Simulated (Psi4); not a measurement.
# SiCNClF2 (SMILES N#C[Si](F)(F)Cl): CCSD/cc-pVDZ

What is the energy change on altering one bond length of SiCNClF2 at CCSD/cc-pVDZ? 

Program for the calculation: Psi4 1.11.

3 further runs of the same task are left out: 3 set aside as unsound or not needed.

**1. Starting point**

The species is SiCNClF2 (6 atoms), meant as a singlet with charge 0. As SMILES, `N#C[Si](F)(F)Cl`. The coordinates come from a PBE0-D4/def2-TZVP relaxation.

Bond lengths: N1–C2 1.150 Å, C2–Si3 1.827 Å, Si3–F4 1.567 Å, Si3–F5 1.567 Å, Si3–Cl6 1.998 Å. Angles: N1–C2–Si3 179.1°, C2–Si3–F4 108.2°, C2–Si3–F5 108.2°, C2–Si3–Cl6 110.3°, F4–Si3–F5 108.8°, F4–Si3–Cl6 110.6°, F5–Si3–Cl6 110.6°.

**2. The energy at CCSD/cc-pVDZ**

Contents of run.py:

```python
import psi4

psi4.set_memory(2200000000)
psi4.set_num_threads(1)
psi4.core.set_output_file('cclf2nsi.out', False)

m = psi4.geometry("""
0 1
N      1.925400    -1.092200     1.077400
C      1.030100    -0.609300     0.540000
Si    -0.394400     0.176700    -0.290300
F     -1.487900    -0.920300    -0.527700
F      0.087600     0.719200    -1.679000
Cl    -1.118900     1.661900     0.833400
units angstrom
symmetry c1
""")

psi4.set_options({
    'reference': 'rhf',
    'puream': True,
    'e_convergence': 1e-09,
    'd_convergence': 1e-08,
    'scf_type': 'pk',
    'num_frozen_docc': 14,
})

E, wfn = psi4.energy('ccsd/cc-pVDZ', molecule=m, return_wfn=True)
print(f'total energy {E:.8f} hartree = {E * 27.211386:.5f} eV')
for k, v in sorted(psi4.core.scalar_variables().items()):
    print(f'{k:45s} {v:18.10f}')
```

The run is started by

```bash
$ python run.py
```

cclf2nsi.out:

```text
[...]
  Running in c1 symmetry.
[...]
  Nuclear repulsion =  351.977762816507550
[...]
  Multiplicity = 1
[...]
  Nalpha       = 31
  Nbeta        = 31
[...]
    Number of basis functions: 92
[...]
   @RHF iter   1: -1039.70843872452201   -1.03069e+00   5.23543e-03 DIIS/ADIIS
[...]
   @RHF iter  13: -1039.81134173958844   -5.22959e-12   5.46345e-09 DIIS
[...]
    Orbital Energies [Eh]
    ---------------------
    Doubly Occupied:
       1A   -104.880720     2A    -68.982218     3A    -26.353566
       4A    -26.353525     5A    -15.631704     6A    -11.296394
       7A    -10.610538     8A     -8.077674     9A     -8.074797
      10A     -8.074782    11A     -6.317413    12A     -4.426382
      13A     -4.425524    14A     -4.424148    15A     -1.671049
      16A     -1.649728    17A     -1.260566    18A     -1.163350
      19A     -0.871613    20A     -0.782222    21A     -0.769456
      22A     -0.745214    23A     -0.712695    24A     -0.702279
      25A     -0.693730    26A     -0.617695    27A     -0.583350
      28A     -0.534780    29A     -0.528116    30A     -0.512194
      31A     -0.505017
[...]
  @RHF Final Energy: -1039.81134173958844
   => Energetics <=
    Nuclear Repulsion Energy =            351.9777628165075498
    One-Electron Energy =               -2139.1133315583865624
    Two-Electron Energy =                 747.3242270022906268
    Total Energy =                      -1039.8113417395884426
[...]
 Multipole Moments:
 ------------------------------------------------------------------------------------
     Multipole            Electronic (a.u.)      Nuclear  (a.u.)        Total (a.u.)
 ------------------------------------------------------------------------------------
 L = 1.  Multiply by 2.5417464519 to convert [e a0] to [Debye]
 Dipole X            :         -2.0617358            1.5101730           -0.5515628
 Dipole Y            :          0.9926378           -0.5214814            0.4711564
 Dipole Z            :         -1.4083773            1.3238881           -0.0844892
 Magnitude           :                                                    0.7303070
[...]
      * MP2 total energy                      = -1040.677651856128023
[...]
      * CCSD total energy                     = -1040.696187754038419
```

Standard output:

```text
total energy -1040.69618775 hartree = -28318.78567 eV
CC D1 DIAGNOSTIC                                    0.0304169585
CC D2 DIAGNOSTIC                                    0.1779004310
CC NEW D1 DIAGNOSTIC                                0.0304169585
CC T1 DIAGNOSTIC                                    0.0120804252
CCSD CORRELATION ENERGY                            -0.8848460144
CCSD DOUBLES ENERGY                                -0.8848460144
CCSD ITERATIONS                                    17.0000000000
CCSD OPPOSITE-SPIN CORRELATION ENERGY              -0.6768063567
CCSD SAME-SPIN CORRELATION ENERGY                  -0.2080396577
CCSD SINGLES ENERGY                                 0.0000000000
CCSD TOTAL ENERGY                               -1040.6961877540
CURRENT CORRELATION ENERGY                         -0.8848460144
CURRENT ENERGY                                  -1040.6961877540
CURRENT REFERENCE ENERGY                        -1039.8113417396
DD SOLVATION ENERGY                                 0.0000000000
HF KINETIC ENERGY                                1039.7793454201
HF POTENTIAL ENERGY                             -2079.5906871597
HF TOTAL ENERGY                                 -1039.8113417396
HF VIRIAL RATIO                                     2.0000307722
MP2 CORRELATION ENERGY                             -0.8663101165
MP2 DOUBLES ENERGY                                 -0.8663101165
MP2 OPPOSITE-SPIN CORRELATION ENERGY               -0.6286341345
MP2 SAME-SPIN CORRELATION ENERGY                   -0.2376759821
MP2 SINGLES ENERGY                                 -0.0000000000
MP2 TOTAL ENERGY                                -1040.6776518561
NUCLEAR REPULSION ENERGY                          351.9777628165
ONE-ELECTRON ENERGY                             -2139.1133315584
PCM POLARIZATION ENERGY                             0.0000000000
PE ENERGY                                           0.0000000000
SCF ITERATION ENERGY                            -1039.8113417396
SCF ITERATIONS                                     13.0000000000
SCF TOTAL ENERGY                                -1039.8113417396
TWO-ELECTRON ENERGY                               747.3242270023
```

It took 61 s on 1 thread of AMD EPYC 7R43 (Zen 3), shared host; peak memory 0.59 GiB.

**3. The distorted shape, same level**

Contents of cclf2nsi.py:

```python
import psi4

psi4.set_memory(2200000000)
psi4.set_num_threads(1)
psi4.set_output_file('psi4.out', False)

mol = psi4.geometry("""
0 1
N      1.539796    -1.526205     2.188372
C      0.644496    -1.043305     1.650972
Si    -0.780004    -0.257305     0.820672
F     -1.873504    -1.354305     0.583272
F      0.087600     0.719200    -1.679000
Cl    -1.504504     1.227895     1.944372
units angstrom
symmetry c1
""")

psi4.set_options({
    'puream': True,
    'e_convergence': 1e-09,
    'd_convergence': 1e-08,
    'scf_type': 'pk',
    'num_frozen_docc': 14,
})

energy_value = psi4.energy('ccsd/cc-pVDZ')
print(f'ccsd/cc-pVDZ energy: {energy_value:.10f} Eh')
```

The run is started by

```bash
$ python cclf2nsi.py
```

psi4.out:

```text
[...]
  Running in c1 symmetry.
[...]
  Nuclear repulsion =  316.171380276584557
[...]
  Multiplicity = 1
[...]
  Nalpha       = 31
  Nbeta        = 31
[...]
    Number of basis functions: 92
[...]
   @RHF iter   1: -1039.36083160746080   -1.28292e+00   7.14672e-03 DIIS/ADIIS
[...]
   @RHF iter  15: -1039.58172042829483   -1.86446e-11   8.52505e-09 DIIS
[...]
    Orbital Energies [Eh]
    ---------------------
    Doubly Occupied:
       1A   -104.933134     2A    -69.060563     3A    -26.406411
       4A    -26.174573     5A    -15.674454     6A    -11.340208
       7A    -10.661618     8A     -8.128712     9A     -8.125620
      10A     -8.125513    11A     -6.388508    12A     -4.496961
      13A     -4.495504    14A     -4.494850    15A     -1.708264
      16A     -1.389153    17A     -1.298615    18A     -1.208049
      19A     -0.897533    20A     -0.806037    21A     -0.771192
      22A     -0.761636    23A     -0.669755    24A     -0.624947
      25A     -0.581337    26A     -0.572987    27A     -0.548998
      28A     -0.543133    29A     -0.501462    30A     -0.501223
      31A     -0.436574
[...]
  @RHF Final Energy: -1039.58172042829483
   => Energetics <=
    Nuclear Repulsion Energy =            316.1713802765845571
    One-Electron Energy =               -2066.8511523616871273
    Two-Electron Energy =                 711.0980516568076837
    Total Energy =                      -1039.5817204282948296
[...]
 Multipole Moments:
 ------------------------------------------------------------------------------------
     Multipole            Electronic (a.u.)      Nuclear  (a.u.)        Total (a.u.)
 ------------------------------------------------------------------------------------
 L = 1.  Multiply by 2.5417464519 to convert [e a0] to [Debye]
 Dipole X            :         -2.3848385            1.3070290           -1.0778095
 Dipole Y            :          0.5791691           -0.7501240           -0.1709549
 Dipole Z            :          0.0280337            1.9091705            1.9372042
 Magnitude           :                                                    2.2234340
[...]
      * MP2 total energy                      = -1040.481127026390595
[...]
      * CCSD total energy                     = -1040.499700287138694
```

On the terminal:

```text
ccsd/cc-pVDZ energy: -1040.4997002871 Eh
```

Wall time 70 s (1 thread of AMD EPYC 7R43 (Zen 3), shared host); peak memory 0.59 GiB.

**4. Summary of results**

At CCSD/cc-pVDZ, 14 core orbitals frozen:

| quantity | value |
| --- | --- |
| first shape: total energy | -1040.69619 Eh |
| first shape: HOMO energy (Hartree–Fock orbitals) | -13.74 eV |
| first shape: LUMO energy (Hartree–Fock orbitals) | 2.67 eV |
| first shape: HOMO–LUMO gap (Hartree–Fock orbitals) | 16.41 eV |
| first shape: correlation energy (14 core orbitals frozen) | -884.8 mEh |
| first shape: T1 diagnostic | 0.012 |
| distorted shape: total energy | -1040.49970 Eh |
| distorted shape: HOMO energy (Hartree–Fock orbitals) | -11.88 eV |
| distorted shape: LUMO energy (Hartree–Fock orbitals) | -1.79 eV |
| distorted shape: HOMO–LUMO gap (Hartree–Fock orbitals) | 10.09 eV |
| distorted shape: correlation energy (14 core orbitals frozen) | -918.0 mEh |
| distorted shape: T1 diagnostic | 0.033 |
| energy change with the Si3–F5 bond stretched from 1.567 to 2.820 Å | 5.347 eV |

What this shows: One bond (distorted shape) is far stretched, which a spin-restricted single reference describes badly; a broken-symmetry solution may lie lower. With the Si3–F5 bond stretched from 1.567 to 2.820 Å the energy rises by 5.35 eV (123 kcal/mol). The first shape isn't relaxed at this level, so the change isn't measured from a minimum. A restricted reference can't describe the breaking bond well at this length. The T1 diagnostic (distorted shape) of 0.033 is above the customary mark for such species, so a single reference may not serve.
